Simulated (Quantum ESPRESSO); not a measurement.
**RaF2 under changes of volume**

One of the cells (21.950 Å³/atom); the others are scaled copies at fixed shape and fractional positions:

```
Ra F
1.0
     0.00000    3.20509    3.20509
     3.20509    0.00000    3.20509
     3.20509    3.20509    0.00000
Ra F
1 2
Direct
  0.00000 0.00000 0.00000
  0.75000 0.75000 0.75000
  0.25000 0.25000 0.25000
```

- Program: Quantum ESPRESSO 7.5
- Functional: PBE
- Potentials or basis: SSSP 1.3 efficiency PBE
- Cutoff: 1075 eV
- Density cutoff: 8599 eV
- k mesh: 7 × 7 × 7
- Occupations: fermi-dirac, width 0.05 eV
- Spin: no spin polarisation

| volume (Å³/atom) | energy over the lowest point (meV/atom) | pressure (GPa) | gap on the mesh (eV) |
| --- | --- | --- | --- |
| 20.659 | 25.87 | 4.3 | 6.18 |
| 21.089 | ? | ? | ? |
| 21.519 | 6.49 | 1.7 | 6.04 |
| 21.950 | 1.79 | 0.6 | 5.97 |
| 22.380 | 0.00 | -0.4 | 5.90 |
| 22.810 | 0.73 | -1.3 | 5.83 |

**Question.** What does the run at 21.089 Å³/atom give?

**Answer.** Energy over the lowest point 14.38 meV/atom; pressure 2.9 GPa; gap on the mesh 6.11 eV.

Worked out: A Birch-Murnaghan fit of order 3 (a polynomial in V^(-2/3)) to the other rows has its minimum at 22.46 Å³/atom with B0 = V·E''(V) = 48 GPa and B' = 5.0. It gives 14.37 meV/atom at 21.089 Å³/atom, against the run's 14.38, and -dE/dV = 3.6 GPa, against 2.9. A straight line through the other rows of the gap, of slope -3.53 eV per unit of ln V, gives 6.11 eV, against the run's 6.11.

Energies are extrapolated to zero smearing.

Caveats: spin-orbit coupling is left out, which moves the levels of the heavy elements; an odd mesh through Γ misses points on the zone boundary, where band edges often lie.

Cost: 6 timed runs behind this (PBE single point; inputs of 3 atoms) took 54 to 62 s of wall time each (median 58 s), on 2 threads of AMD EPYC 9R45 (Zen 5). Launch command: `OMP_NUM_THREADS=2 pw.x -in pw.in > pw.out`. The hosts were shared, so the times are rough.
